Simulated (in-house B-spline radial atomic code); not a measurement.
# Fl¹⁰⁺: excited configurations in jj coupling

Aim: the energies of several excited configurations of Fl¹⁰⁺ above a reference configuration, each from its own self-consistent run.

The numbers are computed with in-house B-spline radial atomic code version 1 (Dirac-Hartree-Fock, average of configuration, Fermi nucleus, basis-set limit), except any that are marked as measured or tabulated.

### Step 1. The system

| Property | Result |
| --- | --- |
| element | flerovium (Z = 114) |
| charge | +10 |
| electrons | 104 |
| configuration | 1s2 2s2 2p6 3s2 3p6 3d10 4s2 4p6 4d10 4f14 5s2 5p6 5d10 5f14 6s2 6p6 6d-4 |
| Hamiltonian | Dirac-Coulomb |
| nucleus | Fermi, rms radius 6.104 fm |

In configurations, a minus sign after the shell means j = l − 1/2 and a plus sign j = l + 1/2; the count of electrons follows.

The configuration is taken from the isoelectronic series, and need not be the lowest at this charge.

The run's settings:

```ini
Z = 114
electrons = 104.0
configuration = 1s2 2s2 2p6 3s2 3p6 3d10 4s2 4p6 4d10 4f14 5s2 5p6 5d10 5f14 6s2 6p6 6d-4
hamiltonian = dirac
method = hf
spin_polarised = False
nucleus = fermi
rms_radius = 6.103572572549927
mass_number = 290
atomic_mass = 290.191875
speed_of_light = 137.035999084
```

This reference run was done before. Its total energy is -49690.914890 hartree, and its levels are (the highest eight at most):

```tsv
orbital	occupation	energy (eV)	<r> (bohr)
5d3/2	4	-511.30	0.5580
5d5/2	6	-475.17	0.5836
6s1/2	2	-325.50	0.8816
6p1/2	2	-280.78	0.9305
5f5/2	6	-264.21	0.6609
5f7/2	8	-255.78	0.6721
6p3/2	4	-216.05	1.105
6d3/2	4	-160.06	1.275
```

### Step 2. Configuration 1s2 2s2 2p6 3s2 3p6 3d10 4s2 4p6 4d10 4f14 5s2 5p6 5d10 5f14 6s2 6p-2 6p+3 6d-4 10g+1

The run's settings:

```ini
Z = 114
electrons = 104.0
configuration = 1s2 2s2 2p6 3s2 3p6 3d10 4s2 4p6 4d10 4f14 5s2 5p6 5d10 5f14 6s2 6p-2 6p+3 6d-4 10g+1
hamiltonian = dirac
method = hf
spin_polarised = False
nucleus = fermi
rms_radius = 6.103572572549927
mass_number = 290
atomic_mass = 290.191875
speed_of_light = 137.035999084
```

Results of the run (chosen fields of its result record, rounded):

```text
{
  "status": "converged",
  "scf [iteration, energy, orbital gradient]": [
    [1, -49633.5645591, 4.34],
    [2, -49674.2693504, 0.843],
    [3, -49683.0248378, 0.223],
    [4, -49683.6309279, 0.0824],
    [5, -49683.6944035, 0.0244],
    [6, -49683.7006508, 0.0086],
    [7, -49683.7016081, 0.000323],
    [8, -49683.7016097, 7.19e-05],
    [9, -49683.7016098, 1.15e-06],
    [10, -49683.7016098, 8.16e-08]
  ],
  "energy [hartree]": {"total": -49683.7016098, "kinetic": 72347.3942918, "nuclear": -138292.059727, "coulomb": 16953.6718959, "exact_exchange": -692.708070002},
  "breit [hartree]": {"gaunt": 95.24594, "retardation": -9.564324, "frequency_dependence": -2.755393},
  "qed [hartree]": {"uehling": -35.48191, "wichmann_kroll": 2.262014},
  "recoil [hartree]": 0.04400401,
  "orbitals [hartree, bohr; first row names the columns]": [
    ["name", "occ", "eps", "<r>"],
    ["1s1/2", 2.0, -7430.5805, 0.0094847],
    ["2s1/2", 2.0, -1536.9437, 0.038857],
    ["2p1/2", 2.0, -1497.9091, 0.029977],
    ["2p3/2", 4.0, -1056.1706, 0.04371],
    ["3s1/2", 2.0, -422.22716, 0.10333],
    ["3p1/2", 2.0, -403.06766, 0.095351],
    ["3p3/2", 4.0, -295.21987, 0.11975],
    ["3d3/2", 4.0, -265.28681, 0.10208],
    ["3d5/2", 6.0, -247.37735, 0.10864],
    ["4s1/2", 2.0, -128.22544, 0.22192],
    ["4p1/2", 2.0, -118.75027, 0.21725],
    ["4p3/2", 4.0, -87.560408, 0.26075],
    ["4d3/2", 4.0, -72.805014, 0.25205],
    ["4d5/2", 6.0, -67.823229, 0.26364],
    ["4f5/2", 6.0, -48.507972, 0.24276],
    ["4f7/2", 8.0, -47.051193, 0.24809],
    ["5s1/2", 2.0, -39.213935, 0.44025],
    ["5p1/2", 2.0, -34.889023, 0.44657],
    ["5p3/2", 4.0, -25.875689, 0.5305],
    ["5d3/2", 4.0, -19.483209, 0.55748],
    ["5d5/2", 6.0, -18.148216, 0.58278],
    ["5f5/2", 6.0, -10.391339, 0.65865],
    ["5f7/2", 8.0, -10.076599, 0.66928],
    ["6s1/2", 2.0, -12.554835, 0.87614],
    ["6p1/2", 2.0, -10.942692, 0.9245],
    ["6p3/2", 3.0, -8.5305792, 1.0934],
    ["6d3/2", 4.0, -6.4318971, 1.2524],
    ["10g9/2", 1.0, -0.69229134, 10.928]
  ],
  "sum_r [bohr^k]": {"-1": 1214.164, "1": 51.96774, "2": 165.5958},
  "energy_minus_base [hartree]": 7.21327985
}
```

It took 1.6 s on 1 thread, shared host.

energy_minus_base is the energy less that of the reference run.

### Step 3. 1s2 2s2 2p6 3s2 3p6 3d10 4s2 4p6 4d10 4f14 5s2 5p6 5d-3 5d+6 5f14 6s2 6p6 6d+4 8d+1

The run's settings:

```ini
Z = 114
electrons = 104.0
configuration = 1s2 2s2 2p6 3s2 3p6 3d10 4s2 4p6 4d10 4f14 5s2 5p6 5d-3 5d+6 5f14 6s2 6p6 6d+4 8d+1
hamiltonian = dirac
method = hf
spin_polarised = False
nucleus = fermi
rms_radius = 6.103572572549927
mass_number = 290
atomic_mass = 290.191875
speed_of_light = 137.035999084
```

Result record:

```text
{
  "status": "converged",
  "scf [iteration, energy, orbital gradient]": [
    [1, -49618.8369037, 4.34],
    [2, -49662.8749452, 0.946],
    [3, -49672.6857217, 0.241],
    [4, -49673.3804916, 0.0793],
    [5, -49673.4503432, 0.0276],
    [6, -49673.4578217, 0.00881],
    [7, -49673.4589372, 0.00038],
    [8, -49673.4589385, 7.07e-05],
    [9, -49673.4589386, 1.59e-06],
    [10, -49673.4589386, 1.14e-07]
  ],
  "energy [hartree]": {"total": -49673.4589386, "kinetic": 72335.4239615, "nuclear": -138238.115376, "coulomb": 16919.4320644, "exact_exchange": -690.199588167},
  "breit [hartree]": {"gaunt": 95.21742, "retardation": -9.563574, "frequency_dependence": -2.759675},
  "qed [hartree]": {"uehling": -35.48402, "wichmann_kroll": 2.262159},
  "recoil [hartree]": 0.04403717,
  "orbitals [hartree, bohr; first row names the columns]": [
    ["name", "occ", "eps", "<r>"],
    ["1s1/2", 2.0, -7431.0776, 0.0094847],
    ["2s1/2", 2.0, -1537.4466, 0.038857],
    ["2p1/2", 2.0, -1498.3894, 0.029976],
    ["2p3/2", 4.0, -1056.6877, 0.043709],
    ["3s1/2", 2.0, -422.67223, 0.10332],
    ["3p1/2", 2.0, -403.50602, 0.095346],
    ["3p3/2", 4.0, -295.66263, 0.11974],
    ["3d3/2", 4.0, -265.69773, 0.10208],
    ["3d5/2", 6.0, -247.83499, 0.10863],
    ["4s1/2", 2.0, -128.62875, 0.22189],
    ["4p1/2", 2.0, -119.11746, 0.21727],
    ["4p3/2", 4.0, -87.962649, 0.26065],
    ["4d3/2", 4.0, -73.140086, 0.25234],
    ["4d5/2", 6.0, -68.234523, 0.26349],
    ["4f5/2", 6.0, -48.884005, 0.2426],
    ["4f7/2", 8.0, -47.45326, 0.24795],
    ["5s1/2", 2.0, -39.509873, 0.43937],
    ["5p1/2", 2.0, -35.041862, 0.4456],
    ["5p3/2", 4.0, -26.14992, 0.52793],
    ["5d3/2", 3.0, -19.669299, 0.55588],
    ["5d5/2", 6.0, -18.420921, 0.57951],
    ["5f5/2", 6.0, -10.476076, 0.64957],
    ["5f7/2", 8.0, -10.295079, 0.66357],
    ["6s1/2", 2.0, -12.673456, 0.87098],
    ["6p1/2", 2.0, -10.816887, 0.90912],
    ["6p3/2", 4.0, -8.642044, 1.0854],
    ["6d5/2", 4.0, -6.138512, 1.286],
    ["8d5/2", 1.0, -2.0434138, 3.855]
  ],
  "sum_r [bohr^k]": {"-1": 1213.691, "1": 45.35162, "2": 47.55684},
  "energy_minus_base [hartree]": 17.455951
}
```

Wall time 1.4 s (1 thread, shared host).

### Step 4. Run with 1s2 2s2 2p6 3s2 3p6 3d10 4s2 4p6 4d10 4f14 5s2 5p6 5d10 5f14 6s2 6p6 6d-1 6d+2 9s1

The run's settings:

```ini
Z = 114
electrons = 104.0
configuration = 1s2 2s2 2p6 3s2 3p6 3d10 4s2 4p6 4d10 4f14 5s2 5p6 5d10 5f14 6s2 6p6 6d-1 6d+2 9s1
hamiltonian = dirac
method = hf
spin_polarised = False
nucleus = fermi
rms_radius = 6.103572572549927
mass_number = 290
atomic_mass = 290.191875
speed_of_light = 137.035999084
```

Result record:

```text
{
  "status": "converged",
  "scf [iteration, energy, orbital gradient]": [
    [1, -49637.0245532, 4.34],
    [2, -49676.8786222, 0.868],
    [3, -49685.8917039, 0.22],
    [4, -49686.4935058, 0.0763],
    [5, -49686.5533352, 0.0242],
    [6, -49686.559602, 0.00791],
    [7, -49686.560577, 0.000341],
    [8, -49686.5605781, 7.01e-05],
    [9, -49686.5605782, 1.73e-06],
    [10, -49686.5605782, 9.31e-08]
  ],
  "energy [hartree]": {"total": -49686.5605782, "kinetic": 72350.3426347, "nuclear": -138316.175996, "coulomb": 16971.6433827, "exact_exchange": -692.370599438},
  "breit [hartree]": {"gaunt": 95.25023, "retardation": -9.566577, "frequency_dependence": -2.758427},
  "qed [hartree]": {"uehling": -35.48281, "wichmann_kroll": 2.262076},
  "recoil [hartree]": 0.04401192,
  "orbitals [hartree, bohr; first row names the columns]": [
    ["name", "occ", "eps", "<r>"],
    ["1s1/2", 2.0, -7430.3812, 0.0094847],
    ["2s1/2", 2.0, -1536.7625, 0.038857],
    ["2p1/2", 2.0, -1497.7136, 0.029976],
    ["2p3/2", 4.0, -1055.9981, 0.04371],
    ["3s1/2", 2.0, -422.04814, 0.10333],
    ["3p1/2", 2.0, -402.88288, 0.095351],
    ["3p3/2", 4.0, -295.04299, 0.11975],
    ["3d3/2", 4.0, -265.09388, 0.10208],
    ["3d5/2", 6.0, -247.20223, 0.10864],
    ["4s1/2", 2.0, -128.0487, 0.22192],
    ["4p1/2", 2.0, -118.55859, 0.21726],
    ["4p3/2", 4.0, -87.387241, 0.26073],
    ["4d3/2", 4.0, -72.606066, 0.2521],
    ["4d5/2", 6.0, -67.651584, 0.26362],
    ["4f5/2", 6.0, -48.32106, 0.24276],
    ["4f7/2", 8.0, -46.872644, 0.24809],
    ["5s1/2", 2.0, -39.041958, 0.4402],
    ["5p1/2", 2.0, -34.681059, 0.44678],
    ["5p3/2", 4.0, -25.715804, 0.52978],
    ["5d3/2", 4.0, -19.270055, 0.55868],
    ["5d5/2", 6.0, -17.989934, 0.58294],
    ["5f5/2", 6.0, -10.194068, 0.65673],
    ["5f7/2", 8.0, -9.9142548, 0.67136],
    ["6s1/2", 2.0, -12.429267, 0.87748],
    ["6p1/2", 2.0, -10.657092, 0.91919],
    ["6p3/2", 4.0, -8.4213756, 1.0968],
    ["6d3/2", 1.0, -6.2594497, 1.254],
    ["6d5/2", 2.0, -6.0269133, 1.3068],
    ["9s1/2", 1.0, -1.9739153, 4.2307]
  ],
  "sum_r [bohr^k]": {"-1": 1214.376, "1": 45.236, "2": 49.8254},
  "energy_minus_base [hartree]": 4.35431142
}
```

Wall time 1.5 s (1 thread, shared host).

### Step 5. 1s2 2s2 2p6 3s2 3p6 3d10 4s2 4p6 4d10 4f14 5s2 5p6 5d-4 5d+5 5f14 5g+1 6s2 6p6 6d+4

The run's settings:

```ini
Z = 114
electrons = 104.0
configuration = 1s2 2s2 2p6 3s2 3p6 3d10 4s2 4p6 4d10 4f14 5s2 5p6 5d-4 5d+5 5f14 5g+1 6s2 6p6 6d+4
hamiltonian = dirac
method = hf
spin_polarised = False
nucleus = fermi
rms_radius = 6.103572572549927
mass_number = 290
atomic_mass = 290.191875
speed_of_light = 137.035999084
```

Result record:

```text
{
  "status": "converged",
  "scf [iteration, energy, orbital gradient]": [
    [1, -49620.9981823, 4.34],
    [2, -49661.9483734, 0.957],
    [3, -49674.7030685, 0.223],
    [4, -49675.5457983, 0.0755],
    [5, -49675.6193529, 0.0263],
    [6, -49675.6293692, 0.0096],
    [7, -49675.6308643, 0.000405],
    [8, -49675.6308687, 3.98e-05],
    [9, -49675.6308688, 5.88e-06],
    [10, -49675.6308688, 6.17e-07]
  ],
  "energy [hartree]": {"total": -49675.6308688, "kinetic": 72339.7229947, "nuclear": -138290.052641, "coulomb": 16965.1996524, "exact_exchange": -690.50087516},
  "breit [hartree]": {"gaunt": 95.2262, "retardation": -9.562561, "frequency_dependence": -2.758433},
  "qed [hartree]": {"uehling": -35.48357, "wichmann_kroll": 2.262131},
  "recoil [hartree]": 0.04402603,
  "orbitals [hartree, bohr; first row names the columns]": [
    ["name", "occ", "eps", "<r>"],
    ["1s1/2", 2.0, -7430.6182, 0.0094847],
    ["2s1/2", 2.0, -1536.9926, 0.038857],
    ["2p1/2", 2.0, -1497.9501, 0.029976],
    ["2p3/2", 4.0, -1056.2217, 0.043709],
    ["3s1/2", 2.0, -422.22206, 0.10332],
    ["3p1/2", 2.0, -403.06424, 0.095345],
    ["3p3/2", 4.0, -295.20672, 0.11973],
    ["3d3/2", 4.0, -265.27192, 0.10207],
    ["3d5/2", 6.0, -247.37001, 0.10864],
    ["4s1/2", 2.0, -128.16252, 0.22189],
    ["4p1/2", 2.0, -118.67678, 0.21723],
    ["4p3/2", 4.0, -87.488353, 0.26066],
    ["4d3/2", 4.0, -72.710871, 0.25202],
    ["4d5/2", 6.0, -67.744253, 0.26379],
    ["4f5/2", 6.0, -48.43254, 0.2426],
    ["4f7/2", 8.0, -46.980999, 0.24794],
    ["5s1/2", 2.0, -39.048889, 0.43948],
    ["5p1/2", 2.0, -34.699847, 0.4461],
    ["5p3/2", 4.0, -25.631248, 0.52829],
    ["5d3/2", 4.0, -19.235219, 0.55662],
    ["5d5/2", 5.0, -17.968045, 0.57821],
    ["5f5/2", 6.0, -10.12312, 0.65002],
    ["5f7/2", 8.0, -9.8149675, 0.66773],
    ["5g9/2", 1.0, -3.0033323, 1.3903],
    ["6s1/2", 2.0, -12.267379, 0.87411],
    ["6p1/2", 2.0, -10.439023, 0.91203],
    ["6p3/2", 4.0, -8.2757535, 1.0943],
    ["6d5/2", 4.0, -5.8127494, 1.3084]
  ],
  "sum_r [bohr^k]": {"-1": 1214.147, "1": 43.03592, "2": 33.84447},
  "energy_minus_base [hartree]": 15.2840208
}
```

Wall time 1.5 s (1 thread, shared host).

### Step 6. Run with 1s2 2s2 2p6 3s2 3p6 3d10 4s2 4p6 4d10 4f14 5s2 5p6 5d10 5f-5 5f+8 6s2 6p6 6d-1 6d+3 8g+1

The run's settings:

```ini
Z = 114
electrons = 104.0
configuration = 1s2 2s2 2p6 3s2 3p6 3d10 4s2 4p6 4d10 4f14 5s2 5p6 5d10 5f-5 5f+8 6s2 6p6 6d-1 6d+3 8g+1
hamiltonian = dirac
method = hf
spin_polarised = False
nucleus = fermi
rms_radius = 6.103572572549927
mass_number = 290
atomic_mass = 290.191875
speed_of_light = 137.035999084
```

Result record:

```text
{
  "status": "converged",
  "scf [iteration, energy, orbital gradient]": [
    [1, -49630.3902295, 4.34],
    [2, -49672.1925963, 0.874],
    [3, -49681.0748165, 0.224],
    [4, -49681.7000826, 0.0766],
    [5, -49681.764179, 0.0254],
    [6, -49681.7707014, 0.00799],
    [7, -49681.7716725, 0.000346],
    [8, -49681.7716736, 6.98e-05],
    [9, -49681.7716737, 1.99e-06],
    [10, -49681.7716737, 1.43e-07]
  ],
  "energy [hartree]": {"total": -49681.7716736, "kinetic": 72346.335053, "nuclear": -138261.407533, "coulomb": 16924.0795285, "exact_exchange": -690.77872203},
  "breit [hartree]": {"gaunt": 95.25513, "retardation": -9.568235, "frequency_dependence": -2.759261},
  "qed [hartree]": {"uehling": -35.48292, "wichmann_kroll": 2.26209},
  "recoil [hartree]": 0.04401573,
  "orbitals [hartree, bohr; first row names the columns]": [
    ["name", "occ", "eps", "<r>"],
    ["1s1/2", 2.0, -7430.8647, 0.0094847],
    ["2s1/2", 2.0, -1537.2667, 0.038858],
    ["2p1/2", 2.0, -1498.2106, 0.029977],
    ["2p3/2", 4.0, -1056.5085, 0.043711],
    ["3s1/2", 2.0, -422.58218, 0.10333],
    ["3p1/2", 2.0, -403.40843, 0.09535],
    ["3p3/2", 4.0, -295.57996, 0.11974],
    ["3d3/2", 4.0, -265.61049, 0.10208],
    ["3d5/2", 6.0, -247.744, 0.10864],
    ["4s1/2", 2.0, -128.56532, 0.2219],
    ["4p1/2", 2.0, -119.07138, 0.21724],
    ["4p3/2", 4.0, -87.896748, 0.26069],
    ["4d3/2", 4.0, -73.109678, 0.25204],
    ["4d5/2", 6.0, -68.164047, 0.26355],
    ["4f5/2", 6.0, -48.813381, 0.24296],
    ["4f7/2", 8.0, -47.391495, 0.248],
    ["5s1/2", 2.0, -39.509341, 0.43973],
    ["5p1/2", 2.0, -35.117861, 0.44609],
    ["5p3/2", 4.0, -26.155953, 0.52851],
    ["5d3/2", 4.0, -19.614373, 0.55664],
    ["5d5/2", 6.0, -18.416628, 0.58055],
    ["5f5/2", 5.0, -10.562519, 0.65063],
    ["5f7/2", 8.0, -10.306746, 0.66521],
    ["6s1/2", 2.0, -12.723103, 0.87236],
    ["6p1/2", 2.0, -10.915694, 0.9125],
    ["6p3/2", 4.0, -8.6753146, 1.087],
    ["6d3/2", 1.0, -6.43208, 1.239],
    ["6d5/2", 3.0, -6.2028341, 1.2897],
    ["8g9/2", 1.0, -1.1286253, 6.3021]
  ],
  "sum_r [bohr^k]": {"-1": 1213.896, "1": 47.71843, "2": 76.51622},
  "energy_minus_base [hartree]": 9.14321598
}
```

It took 1.6 s on 1 thread, shared host.

### Step 7. Run with 1s2 2s2 2p6 3s2 3p6 3d10 4s2 4p6 4d10 4f14 5s2 5p6 5d10 5f14 6s2 6p6 6d+3 10f+1

The run's settings:

```ini
Z = 114
electrons = 104.0
configuration = 1s2 2s2 2p6 3s2 3p6 3d10 4s2 4p6 4d10 4f14 5s2 5p6 5d10 5f14 6s2 6p6 6d+3 10f+1
hamiltonian = dirac
method = hf
spin_polarised = False
nucleus = fermi
rms_radius = 6.103572572549927
mass_number = 290
atomic_mass = 290.191875
speed_of_light = 137.035999084
```

Result record:

```text
{
  "status": "converged",
  "scf [iteration, energy, orbital gradient]": [
    [1, -49635.6392779, 4.34],
    [2, -49675.7960915, 0.884],
    [3, -49684.5994737, 0.222],
    [4, -49685.2016723, 0.0748],
    [5, -49685.2625474, 0.0253],
    [6, -49685.2688411, 0.0081],
    [7, -49685.2698238, 0.000305],
    [8, -49685.2698248, 6.62e-05],
    [9, -49685.2698249, 1.47e-06],
    [10, -49685.2698249, 8.08e-08]
  ],
  "energy [hartree]": {"total": -49685.2698248, "kinetic": 72348.0482872, "nuclear": -138296.79665, "coulomb": 16956.1117838, "exact_exchange": -692.633245933},
  "breit [hartree]": {"gaunt": 95.24608, "retardation": -9.566421, "frequency_dependence": -2.758647},
  "qed [hartree]": {"uehling": -35.48206, "wichmann_kroll": 2.262035},
  "recoil [hartree]": 0.04401114,
  "orbitals [hartree, bohr; first row names the columns]": [
    ["name", "occ", "eps", "<r>"],
    ["1s1/2", 2.0, -7430.5463, 0.0094847],
    ["2s1/2", 2.0, -1536.9232, 0.038857],
    ["2p1/2", 2.0, -1497.8728, 0.029976],
    ["2p3/2", 4.0, -1056.161, 0.04371],
    ["3s1/2", 2.0, -422.20383, 0.10333],
    ["3p1/2", 2.0, -403.03818, 0.09535],
    ["3p3/2", 4.0, -295.19943, 0.11974],
    ["3d3/2", 4.0, -265.24588, 0.10208],
    ["3d5/2", 6.0, -247.36082, 0.10864],
    ["4s1/2", 2.0, -128.20314, 0.22192],
    ["4p1/2", 2.0, -118.70971, 0.21727],
    ["4p3/2", 4.0, -87.542824, 0.26072],
    ["4d3/2", 4.0, -72.754646, 0.25212],
    ["4d5/2", 6.0, -67.81006, 0.2636],
    ["4f5/2", 6.0, -48.473796, 0.24275],
    ["4f7/2", 8.0, -47.028702, 0.24809],
    ["5s1/2", 2.0, -39.194458, 0.44021],
    ["5p1/2", 2.0, -34.824267, 0.44685],
    ["5p3/2", 4.0, -25.872405, 0.52969],
    ["5d3/2", 4.0, -19.410821, 0.55876],
    ["5d5/2", 6.0, -18.150215, 0.58276],
    ["5f5/2", 6.0, -10.338205, 0.65568],
    ["5f7/2", 8.0, -10.070651, 0.67161],
    ["6s1/2", 2.0, -12.571961, 0.87721],
    ["6p1/2", 2.0, -10.757559, 0.91648],
    ["6p3/2", 4.0, -8.5895276, 1.0965],
    ["6d5/2", 3.0, -6.1676654, 1.3041],
    ["10f7/2", 1.0, -0.89788795, 8.6932]
  ],
  "sum_r [bohr^k]": {"-1": 1214.206, "1": 49.7307, "2": 114.7222},
  "energy_minus_base [hartree]": 5.64506478
}
```

Run time: 1.5 s. Hardware: 1 thread, shared host.

### Step 8. Energies above the reference

| net move | configuration | energy above the reference (eV) | largest <r> (bohr) |
| --- | --- | --- | --- |
| 3×6d3/2 → 2×6d5/2, 9s | 1s2 2s2 2p6 3s2 3p6 3d10 4s2 4p6 4d10 4f14 5s2 5p6 5d10 5f14 6s2 6p6 6d-1 6d+2 9s1 | 118.49 | 4.23 |
| 4×6d3/2 → 10f7/2, 3×6d5/2 | 1s2 2s2 2p6 3s2 3p6 3d10 4s2 4p6 4d10 4f14 5s2 5p6 5d10 5f14 6s2 6p6 6d+3 10f+1 | 153.61 | 8.69 |
| 6p3/2 → 10g9/2 | 1s2 2s2 2p6 3s2 3p6 3d10 4s2 4p6 4d10 4f14 5s2 5p6 5d10 5f14 6s2 6p-2 6p+3 6d-4 10g+1 | 196.28 | 10.9 |
| 5f5/2, 3×6d3/2 → 3×6d5/2, 8g9/2 | 1s2 2s2 2p6 3s2 3p6 3d10 4s2 4p6 4d10 4f14 5s2 5p6 5d10 5f-5 5f+8 6s2 6p6 6d-1 6d+3 8g+1 | 248.80 | 6.30 |
| 5d5/2, 4×6d3/2 → 5g9/2, 4×6d5/2 | 1s2 2s2 2p6 3s2 3p6 3d10 4s2 4p6 4d10 4f14 5s2 5p6 5d-4 5d+5 5f14 5g+1 6s2 6p6 6d+4 | 415.90 | 1.39 |
| 5d3/2, 4×6d3/2 → 4×6d5/2, 8d5/2 | 1s2 2s2 2p6 3s2 3p6 3d10 4s2 4p6 4d10 4f14 5s2 5p6 5d-3 5d+6 5f14 6s2 6p6 6d+4 8d+1 | 475.00 | 3.85 |

**Reading.** The lowest of them is 3×6d3/2 → 2×6d5/2, 9s at 118.49 eV and the highest 5d3/2, 4×6d3/2 → 4×6d5/2, 8d5/2 at 475.00 eV. 4 of them lie more than 2 % above the ionisation threshold that Koopmans' theorem gives (160.06 eV), where such states can decay by emitting an electron. Two partly filled shells share a symmetry and can mix in the average, which may lower the energy, for: 5d5/2, 4×6d3/2 → 5g9/2, 4×6d5/2; 5d3/2, 4×6d3/2 → 4×6d5/2, 8d5/2. These are averages over configurations, without correlation, not spectroscopic levels.
